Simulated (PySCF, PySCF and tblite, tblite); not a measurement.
# C₁₃H₉FS₃: conformers and averaged spectra, part 2 of 4

PySCF and tblite. Atoms count from 0. The steps go on from the part before.

## 5. GFN2-xTB relaxation, conformer 4

What the job is given:

```
{"job": {"xc": "GFN2-xTB", "basis": "xTB", "kind": "relax"}, "charge": 0, "multiplicity": 1}
C      1.320500    -2.343200     0.202900
C      0.522800    -1.064700     0.137700
C     -0.899200    -1.029300     0.137700
C     -1.431400     0.262200     0.087700
C     -2.833900     0.617800     0.077400
S     -3.409000     2.202300     0.447200
C     -5.038200     1.769900     0.195100
C     -5.162600     0.451500    -0.160100
C     -3.902700    -0.195300    -0.230700
F     -3.798300    -1.486600    -0.568300
S     -0.165000     1.405000     0.064500
C      1.056400     0.207000     0.113900
C      2.448300     0.580800     0.094700
C      3.403900     0.175600    -0.841400
C      4.689200     0.721400    -0.564300
C      4.690300     1.505700     0.571800
S      3.145900     1.600300     1.283000
H      1.764100    -2.556900    -0.769700
H      2.104200    -2.274800     0.962200
H      0.675700    -3.185900     0.474500
H     -1.530200    -1.909300     0.165600
H     -5.823800     2.502900     0.332000
H     -6.109300    -0.026700    -0.358500
H      3.167600    -0.474600    -1.680800
H      5.576000     0.533100    -1.163600
H      5.517500     2.034400     1.002800
```

Standard output:

```text
step      E/eV     max force
  0   -1275.18744    1.651
  1   -1275.29198    0.563
  2   -1275.31130    0.226
  3   -1275.31725    0.162
  4   -1275.32363    0.133
  5   -1275.32673    0.133
  6   -1275.32985    0.145
  7   -1275.33212    0.094
  8   -1275.33391    0.086
  9   -1275.33519    0.084
 10   -1275.33627    0.095
 11   -1275.33712    0.067
 12   -1275.33781    0.054
 13   -1275.33846    0.070
 14   -1275.33918    0.101
 15   -1275.34006    0.103
 16   -1275.34102    0.077
 17   -1275.34197    0.073
 18   -1275.34295    0.084
 19   -1275.34412    0.105
 20   -1275.34564    0.115
 21   -1275.34763    0.101
 22   -1275.35020    0.097
 23   -1275.35344    0.126
 24   -1275.35711    0.141
 25   -1275.36053    0.121
 26   -1275.36348    0.104
 27   -1275.36608    0.089
 28   -1275.36815    0.098
 29   -1275.37018    0.110
 30   -1275.37268    0.105
 31   -1275.37566    0.115
 32   -1275.37872    0.112
 33   -1275.38128    0.098
 34   -1275.38309    0.091
 35   -1275.38394    0.095
 36   -1275.38580    0.107
 37   -1275.38735    0.085
 38   -1275.38976    0.057
 39   -1275.39073    0.067
 40   -1275.39222    0.092
 41   -1275.39347    0.088
 42   -1275.39506    0.068
 43   -1275.39615    0.061
 44   -1275.39730    0.088
 45   -1275.39878    0.104
 46   -1275.40077    0.095
 47   -1275.40278    0.099
 48   -1275.40442    0.074
 49   -1275.40580    0.073
 50   -1275.40712    0.074
 51   -1275.40836    0.069
 52   -1275.40924    0.057
 53   -1275.40974    0.056
 54   -1275.41014    0.048
 55   -1275.41061    0.056
 56   -1275.41111    0.045
 57   -1275.41161    0.051
 58   -1275.41214    0.060
 59   -1275.41274    0.049
 60   -1275.41353    0.062
 61   -1275.41421    0.053
 62   -1275.41463    0.039
 63   -1275.41463    0.039
 64   -1275.41479    0.035
 65   -1275.41524    0.026
 66   -1275.41533    0.027
 67   -1275.41556    0.031
 68   -1275.41574    0.032
 69   -1275.41587    0.028
 70   -1275.41599    0.026
 71   -1275.41614    0.028
 72   -1275.41634    0.040
 73   -1275.41657    0.038
 74   -1275.41679    0.030
 75   -1275.41698    0.027
 76   -1275.41717    0.032
 77   -1275.41739    0.047
 78   -1275.41767    0.046
 79   -1275.41800    0.041
 80   -1275.41836    0.043
 81   -1275.41872    0.046
 82   -1275.41910    0.058
 83   -1275.41953    0.048
 84   -1275.41998    0.050
 85   -1275.42037    0.048
 86   -1275.42067    0.042
 87   -1275.42093    0.045
 88   -1275.42119    0.036
 89   -1275.42142    0.035
 90   -1275.42160    0.024
 91   -1275.42175    0.024
 92   -1275.42190    0.029
 93   -1275.42207    0.032
 94   -1275.42222    0.025
 95   -1275.42232    0.024
 96   -1275.42241    0.027
 97   -1275.42252    0.030
 98   -1275.42264    0.027
 99   -1275.42278    0.023
100   -1275.42290    0.027
101   -1275.42302    0.029
102   -1275.42314    0.026
103   -1275.42325    0.023
104   -1275.42335    0.021
105   -1275.42346    0.023
106   -1275.42362    0.033
107   -1275.42385    0.037
108   -1275.42412    0.049
109   -1275.42435    0.045
110   -1275.42453    0.030
111   -1275.42468    0.024
112   -1275.42483    0.030
113   -1275.42498    0.037
114   -1275.42514    0.034
115   -1275.42531    0.027
116   -1275.42554    0.045
117   -1275.42582    0.041
118   -1275.42610    0.045
119   -1275.42635    0.036
120   -1275.42652    0.028
121   -1275.42672    0.036
122   -1275.42692    0.037
123   -1275.42712    0.034
124   -1275.42727    0.023
125   -1275.42740    0.024
126   -1275.42751    0.020
127   -1275.42759    0.019
128   -1275.42764    0.015
129   -1275.42770    0.015
130   -1275.42777    0.018
131   -1275.42783    0.014
132   -1275.42787    0.008
133   -1275.42788    0.006
134   -1275.42789    0.006
135   -1275.42790    0.006
136   -1275.42791    0.006
137   -1275.42792    0.005
138   -1275.42793    0.005
139   -1275.42794    0.007
140   -1275.42795    0.008
141   -1275.42796    0.008
142   -1275.42797    0.008
143   -1275.42798    0.009
144   -1275.42800    0.010
145   -1275.42802    0.012
146   -1275.42805    0.011
147   -1275.42807    0.008
148   -1275.42809    0.007
149   -1275.42810    0.008
150   -1275.42811    0.008
151   -1275.42813    0.009
152   -1275.42814    0.007
153   -1275.42815    0.006
154   -1275.42817    0.007
155   -1275.42818    0.007
156   -1275.42819    0.007
157   -1275.42820    0.006
158   -1275.42821    0.005
159   -1275.42822    0.006
160   -1275.42823    0.006
161   -1275.42823    0.005
162   -1275.42824    0.006
163   -1275.42824    0.006
164   -1275.42825    0.005
165   -1275.42825    0.004
166   -1275.42825    0.004
167   -1275.42826    0.004
168   -1275.42826    0.004
169   -1275.42826    0.003
```

Relaxing gained 0.241 eV and moved the atoms by 0.43 Å on average (rms).

## 6. Shieldings, conformer 1: PBE0/6-31G*

What the job is given:

```
{"job": {"xc": "PBE0", "basis": "6-31G*", "kind": "nmr", "pop": true}, "charge": 0, "multiplicity": 1}
C      1.560814    -1.701387    -1.960323
C      0.653954    -0.906290    -1.083597
C     -0.744637    -1.003842    -1.146699
C     -1.406841    -0.190384    -0.260215
C     -2.815869    -0.066152    -0.086850
S     -3.933510    -0.995495    -1.043666
C     -5.288191    -0.290814    -0.252112
C     -4.922618     0.609321     0.696073
C     -3.522922     0.730856     0.782871
F     -2.928525     1.564321     1.652664
S     -0.284126     0.732202     0.691008
C      1.071489     0.001335    -0.127827
C      2.387666     0.396889     0.253322
C      2.721584     1.318886     1.216135
C      4.107295     1.495347     1.364073
C      4.829416     0.711707     0.520126
S      3.826952    -0.260620    -0.478256
H      2.213846    -2.338560    -1.364426
H      0.975738    -2.326938    -2.629114
H      2.194283    -1.045268    -2.556640
H     -1.265424    -1.655786    -1.826477
H     -6.275736    -0.589099    -0.539620
H     -5.602049     1.168171     1.312104
H      1.982802     1.846602     1.792999
H      4.549683     2.176484     2.068655
H      5.893881     0.641129     0.418156
```

Standard output:

```text
coarse grid: 25656 points
cycle   1  E = -1794.1099630132  dE =  3.704e+00  |g| = 6.122e-01  |ddm| = 5.960e+00
cycle   2  E = -1794.0537674119  dE =  5.620e-02  |g| = 7.939e-01  |ddm| = 1.435e+00
cycle   3  E = -1794.1949335287  dE = -1.412e-01  |g| = 1.289e-01  |ddm| = 9.612e-01
cycle   4  E = -1794.1986696681  dE = -3.736e-03  |g| = 6.065e-02  |ddm| = 2.274e-01
cycle   5  E = -1794.1995363208  dE = -8.667e-04  |g| = 2.332e-02  |ddm| = 9.251e-02
cycle   6  E = -1794.1996662733  dE = -1.300e-04  |g| = 8.558e-03  |ddm| = 3.553e-02
cycle   7  E = -1794.1996854621  dE = -1.919e-05  |g| = 2.027e-03  |ddm| = 1.195e-02
cycle   8  E = -1794.1996864652  dE = -1.003e-06  |g| = 6.406e-04  |ddm| = 2.824e-03
final grid: 240896 points
cycle   9  E = -1794.0339999713  dE = -3.018e-05  |g| = 1.502e-02  |ddm| = 4.855e-02
cycle  10  E = -1794.0339380719  dE =  6.190e-05  |g| = 2.126e-02  |ddm| = 4.389e-02
cycle  11  E = -1794.0340626469  dE = -1.246e-04  |g| = 1.518e-03  |ddm| = 2.815e-02
cycle  12  E = -1794.0340631373  dE = -4.904e-07  |g| = 4.330e-04  |ddm| = 1.930e-03
cycle  13  E = -1794.0340631763  dE = -3.905e-08  |g| = 1.792e-04  |ddm| = 6.466e-04
cycle  14  E = -1794.0340631836  dE = -7.319e-09  |g| = 7.151e-05  |ddm| = 2.752e-04
cycle  15  E = -1794.0340631849  dE = -1.248e-09  |g| = 2.383e-05  |ddm| = 1.053e-04
cycle  16  E = -1794.0340631850  dE = -1.523e-10  |g| = 4.436e-06  |ddm| = 3.141e-05
converged SCF energy = -1794.0340631850

GIAO shielding tensors (ppm)
atom      isotropic    diamagn.    paramagn.     s11        s22        s33       span
  0 C      177.339     253.426     -76.087    170.622    172.164    189.232     18.609
  1 C       69.429     253.137    -183.707     16.724     39.904    151.660    134.936
  2 C       75.750     263.155    -187.405     18.801     76.536    131.911    113.110
  3 C       67.284     269.252    -201.969      1.772     56.027    144.052    142.280
  4 C       75.432     261.225    -185.792     30.674     52.564    143.060    112.386
  5 S      385.429    1061.384    -675.955    258.880    441.459    455.947    197.067
  6 C       79.185     268.121    -188.936     -4.895     74.521    167.930    172.826
  7 C       83.891     260.927    -177.036     20.290     70.673    160.710    140.420
  8 C       48.271     247.835    -199.564      7.363     55.065     82.385     75.022
  9 F      324.556     483.519    -158.964    222.294    316.738    434.634    212.340
 10 S      350.311    1068.132    -717.821    244.943    382.732    423.259    178.316
 11 C       62.969     270.033    -207.065      2.296     55.701    130.909    128.614
 12 C       59.459     259.603    -200.144     -0.319     42.051    136.646    136.965
 13 C       80.867     261.232    -180.364     20.660     68.802    153.140    132.479
 14 C       76.783     257.911    -181.127      5.368     61.466    163.516    158.148
 15 C       74.543     268.575    -194.032     -6.503     76.347    153.785    160.288
 16 S      351.643    1061.408    -709.764    236.098    383.263    435.570    199.472
 17 H       30.098      31.113      -1.015     25.099     30.323     34.871      9.772
 18 H       30.003      30.299      -0.296     23.391     30.719     35.899     12.507
 19 H       30.086      30.993      -0.907     25.031     30.467     34.760      9.729
 20 H       25.555      33.297      -7.742     19.689     26.004     30.973     11.284
 21 H       25.721      25.337       0.383     22.299     25.901     28.963      6.664
 22 H       25.834      26.115      -0.281     22.528     26.675     28.300      5.772
 23 H       25.086      35.524     -10.438     19.023     26.154     30.082     11.059
 24 H       25.421      27.025      -1.604     21.804     26.163     28.296      6.492
 25 H       25.540      26.479      -0.939     21.964     25.987     28.668      6.704
```

It took 3.3 min on 1 thread of Intel Xeon Platinum 8259CL at 2.50GHz, shared host; peak memory 1.7 GiB.

In short: HOMO -5.23 eV, LUMO -1.51 eV; dipole 1.12 D.

## 7. Shieldings, conformer 2: PBE0/6-31G*

What the job is given:

```
{"job": {"xc": "PBE0", "basis": "6-31G*", "kind": "nmr", "pop": false}, "charge": 0, "multiplicity": 1}
C      1.542006    -0.744941    -2.215119
C      0.657628    -0.286073    -1.105869
C     -0.734229    -0.158288    -1.247897
C     -1.376734     0.279999    -0.116010
C     -2.771093     0.517237     0.075940
S     -3.407485     1.101391     1.584304
C     -5.015107     1.101742     0.976871
C     -5.080321     0.679694    -0.312451
C     -3.808055     0.351082    -0.814396
F     -3.635212    -0.092660    -2.071915
S     -0.241358     0.545242     1.173254
C      1.092905     0.059015     0.159503
C      2.407966     0.070501     0.711673
C      2.757665     0.410693     1.996458
C      4.138627     0.328152     2.240331
C      4.841331    -0.073309     1.148178
S      3.825917    -0.360580    -0.205914
H      0.946293    -0.962787    -3.097372
H      2.275455     0.021025    -2.466327
H      2.088127    -1.643339    -1.928414
H     -1.250398    -0.383487    -2.163262
H     -5.817409     1.415661     1.612955
H     -5.980851     0.599981    -0.892265
H      2.033289     0.709217     2.733497
H      4.591757     0.557293     3.188160
H      5.898238    -0.220695     1.049362
```

Standard output:

```text
coarse grid: 25656 points
cycle   1  E = -1794.1074414048  dE =  3.701e+00  |g| = 6.168e-01  |ddm| = 5.953e+00
cycle   2  E = -1794.0426480020  dE =  6.479e-02  |g| = 8.140e-01  |ddm| = 1.491e+00
cycle   3  E = -1794.1933235637  dE = -1.507e-01  |g| = 1.313e-01  |ddm| = 1.025e+00
cycle   4  E = -1794.1973068790  dE = -3.983e-03  |g| = 6.054e-02  |ddm| = 2.275e-01
cycle   5  E = -1794.1981082925  dE = -8.014e-04  |g| = 2.469e-02  |ddm| = 8.659e-02
cycle   6  E = -1794.1982560325  dE = -1.477e-04  |g| = 8.239e-03  |ddm| = 3.610e-02
cycle   7  E = -1794.1982734810  dE = -1.745e-05  |g| = 2.062e-03  |ddm| = 1.111e-02
cycle   8  E = -1794.1982744449  dE = -9.639e-07  |g| = 7.093e-04  |ddm| = 2.884e-03
final grid: 240896 points
cycle   9  E = -1794.0331300824  dE = -3.236e-05  |g| = 1.511e-02  |ddm| = 5.473e-02
cycle  10  E = -1794.0330481967  dE =  8.189e-05  |g| = 2.262e-02  |ddm| = 4.586e-02
cycle  11  E = -1794.0331929598  dE = -1.448e-04  |g| = 2.366e-03  |ddm| = 3.132e-02
cycle  12  E = -1794.0331944757  dE = -1.516e-06  |g| = 5.938e-04  |ddm| = 3.537e-03
cycle  13  E = -1794.0331945650  dE = -8.934e-08  |g| = 1.674e-04  |ddm| = 8.998e-04
cycle  14  E = -1794.0331945710  dE = -5.952e-09  |g| = 7.791e-05  |ddm| = 2.760e-04
cycle  15  E = -1794.0331945725  dE = -1.489e-09  |g| = 2.841e-05  |ddm| = 1.155e-04
cycle  16  E = -1794.0331945727  dE = -2.015e-10  |g| = 8.310e-06  |ddm| = 3.972e-05
converged SCF energy = -1794.0331945727

GIAO shielding tensors (ppm)
atom      isotropic    diamagn.    paramagn.     s11        s22        s33       span
  0 C      177.028     254.126     -77.098    170.399    171.558    189.128     18.729
  1 C       67.449     254.088    -186.638     14.934     40.109    147.305    132.371
  2 C       73.412     263.621    -190.209     17.861     62.808    139.566    121.704
  3 C       66.666     268.356    -201.690      4.278     57.186    138.534    134.257
  4 C       76.319     260.947    -184.627     29.775     53.622    145.562    115.787
  5 S      381.021    1062.231    -681.210    258.190    427.013    457.860    199.670
  6 C       79.370     268.428    -189.058     -3.407     74.006    167.512    170.919
  7 C       83.690     261.310    -177.619     20.512     70.849    159.710    139.199
  8 C       48.136     247.466    -199.330      8.198     54.975     81.237     73.039
  9 F      321.495     480.376    -158.882    219.062    313.979    431.443    212.381
 10 S      356.495    1066.974    -710.479    250.848    354.114    464.523    213.675
 11 C       66.020     269.015    -202.995      9.702     58.413    129.945    120.243
 12 C       59.549     259.473    -199.924     -0.184     41.898    136.933    137.117
 13 C       80.322     260.797    -180.475     20.055     68.646    152.264    132.209
 14 C       76.782     257.750    -180.969      5.391     61.438    163.516    158.126
 15 C       74.486     268.746    -194.260     -6.427     76.213    153.671    160.098
 16 S      350.779    1061.564    -710.785    236.133    380.955    435.249    199.116
 17 H       29.988      31.254      -1.265     23.481     30.586     35.898     12.417
 18 H       30.102      31.412      -1.311     25.149     30.359     34.796      9.647
 19 H       30.097      31.739      -1.642     25.140     30.457     34.695      9.555
 20 H       25.213      35.129      -9.916     19.145     25.951     30.543     11.398
 21 H       25.788      26.009      -0.222     22.361     25.880     29.122      6.761
 22 H       25.830      25.185       0.645     22.537     26.565     28.389      5.852
 23 H       25.147      34.693      -9.546     19.149     26.070     30.222     11.073
 24 H       25.416      26.443      -1.026     21.808     26.159     28.282      6.473
 25 H       25.537      26.464      -0.927     21.959     25.972     28.680      6.721
```

It took 3.7 min on 1 thread of Intel Xeon Platinum 8259CL at 2.50GHz, shared host; peak memory 1.6 GiB.

In short: HOMO -5.25 eV, LUMO -1.55 eV; dipole 0.53 D.

## 8. Shieldings, conformer 3: PBE0/6-31G*

What the job is given:

```
{"job": {"xc": "PBE0", "basis": "6-31G*", "kind": "nmr", "pop": false}, "charge": 0, "multiplicity": 1}
C     -1.244053    -2.155754     1.301653
C     -0.471323    -1.049394     0.663052
C      0.925680    -0.952413     0.763437
C      1.466426     0.110732     0.082449
C      2.843605     0.468048    -0.008044
S      4.079367    -0.466897     0.783897
C      5.321296     0.569355     0.198593
C      4.833527     1.581848    -0.562656
C      3.431606     1.517577    -0.674094
F      2.727041     2.417561    -1.379133
S      0.227366     1.029251    -0.714240
C     -1.009124    -0.037020    -0.108680
C     -2.375021     0.214776    -0.455132
C     -3.527268    -0.180843     0.176704
C     -4.694799     0.268927    -0.468639
C     -4.433691     1.001313    -1.582594
S     -2.749280     1.162702    -1.870600
H     -0.579762    -2.986616     1.526523
H     -1.695393    -1.820654     2.235750
H     -2.036076    -2.503710     0.641718
H      1.531365    -1.648270     1.317959
H      6.340167     0.362754     0.455807
H      5.427573     2.344864    -1.029846
H     -3.543056    -0.743775     1.090294
H     -5.688109     0.057920    -0.114277
H     -5.129110     1.460333    -2.256628
```

Standard output:

```text
coarse grid: 25656 points
cycle   1  E = -1794.1075727692  dE =  3.690e+00  |g| = 6.149e-01  |ddm| = 5.924e+00
cycle   2  E = -1794.0413968984  dE =  6.618e-02  |g| = 8.170e-01  |ddm| = 1.466e+00
cycle   3  E = -1794.1902898386  dE = -1.489e-01  |g| = 1.551e-01  |ddm| = 1.042e+00
cycle   4  E = -1794.1966167029  dE = -6.327e-03  |g| = 6.078e-02  |ddm| = 2.837e-01
cycle   5  E = -1794.1975137483  dE = -8.970e-04  |g| = 2.091e-02  |ddm| = 9.052e-02
cycle   6  E = -1794.1976092139  dE = -9.547e-05  |g| = 9.020e-03  |ddm| = 3.345e-02
cycle   7  E = -1794.1976299021  dE = -2.069e-05  |g| = 2.510e-03  |ddm| = 1.272e-02
cycle   8  E = -1794.1976314224  dE = -1.520e-06  |g| = 6.757e-04  |ddm| = 3.462e-03
final grid: 240896 points
cycle   9  E = -1794.0337152699  dE = -4.373e-05  |g| = 1.525e-02  |ddm| = 5.642e-02
cycle  10  E = -1794.0336321985  dE =  8.307e-05  |g| = 2.291e-02  |ddm| = 4.622e-02
cycle  11  E = -1794.0337784321  dE = -1.462e-04  |g| = 2.597e-03  |ddm| = 3.199e-02
cycle  12  E = -1794.0337802303  dE = -1.798e-06  |g| = 6.798e-04  |ddm| = 4.007e-03
cycle  13  E = -1794.0337803454  dE = -1.151e-07  |g| = 2.135e-04  |ddm| = 1.000e-03
cycle  14  E = -1794.0337803550  dE = -9.547e-09  |g| = 9.232e-05  |ddm| = 3.088e-04
cycle  15  E = -1794.0337803569  dE = -1.944e-09  |g| = 3.730e-05  |ddm| = 1.428e-04
cycle  16  E = -1794.0337803573  dE = -3.638e-10  |g| = 9.620e-06  |ddm| = 5.453e-05
converged SCF energy = -1794.0337803573

GIAO shielding tensors (ppm)
atom      isotropic    diamagn.    paramagn.     s11        s22        s33       span
  0 C      178.182     254.771     -76.588    169.362    172.991    192.194     22.831
  1 C       70.131     253.113    -182.981     16.770     40.459    153.165    136.395
  2 C       75.565     263.462    -187.898     18.367     75.290    133.037    114.671
  3 C       66.075     268.835    -202.760      2.983     50.694    144.549    141.566
  4 C       75.426     260.994    -185.568     30.635     52.554    143.089    112.454
  5 S      386.069    1061.552    -675.483    260.753    441.113    456.340    195.587
  6 C       79.267     268.275    -189.008     -4.924     74.749    167.977    172.901
  7 C       83.861     260.726    -176.864     20.177     70.623    160.784    140.607
  8 C       48.124     247.809    -199.685      6.812     54.930     82.629     75.818
  9 F      323.721     482.830    -159.109    221.600    314.940    434.621    213.021
 10 S      342.376    1066.607    -724.231    238.735    367.483    420.910    182.175
 11 C       63.880     269.287    -205.407      1.441     59.284    130.914    129.473
 12 C       58.673     259.439    -200.766      0.178     41.710    134.130    133.952
 13 C       79.672     260.010    -180.338     20.386     56.608    162.023    141.636
 14 C       75.892     258.512    -182.620      5.392     64.063    158.222    152.831
 15 C       75.358     268.031    -192.673     -2.692     72.799    155.969    158.662
 16 S      341.173    1062.561    -721.387    223.482    388.397    411.642    188.160
 17 H       30.042      31.376      -1.334     23.627     30.499     36.000     12.373
 18 H       30.026      32.352      -2.326     25.658     28.151     36.269     10.611
 19 H       29.973      32.900      -2.927     24.826     31.169     33.924      9.098
 20 H       25.470      33.804      -8.334     19.646     25.865     30.898     11.252
 21 H       25.731      25.348       0.383     22.334     25.893     28.966      6.632
 22 H       25.849      25.617       0.232     22.582     26.689     28.276      5.694
 23 H       25.485      34.086      -8.601     20.491     26.200     29.764      9.273
 24 H       25.482      26.020      -0.539     22.036     26.031     28.378      6.342
 25 H       25.647      26.988      -1.341     22.086     25.854     29.001      6.915
```

It took 4 min on 1 thread of Intel Xeon Platinum 8259CL at 2.50GHz, shared host; peak memory 1.6 GiB.

In short: HOMO -5.29 eV, LUMO -1.47 eV; dipole 1.73 D.

(Part 2 of 4 ends here.)
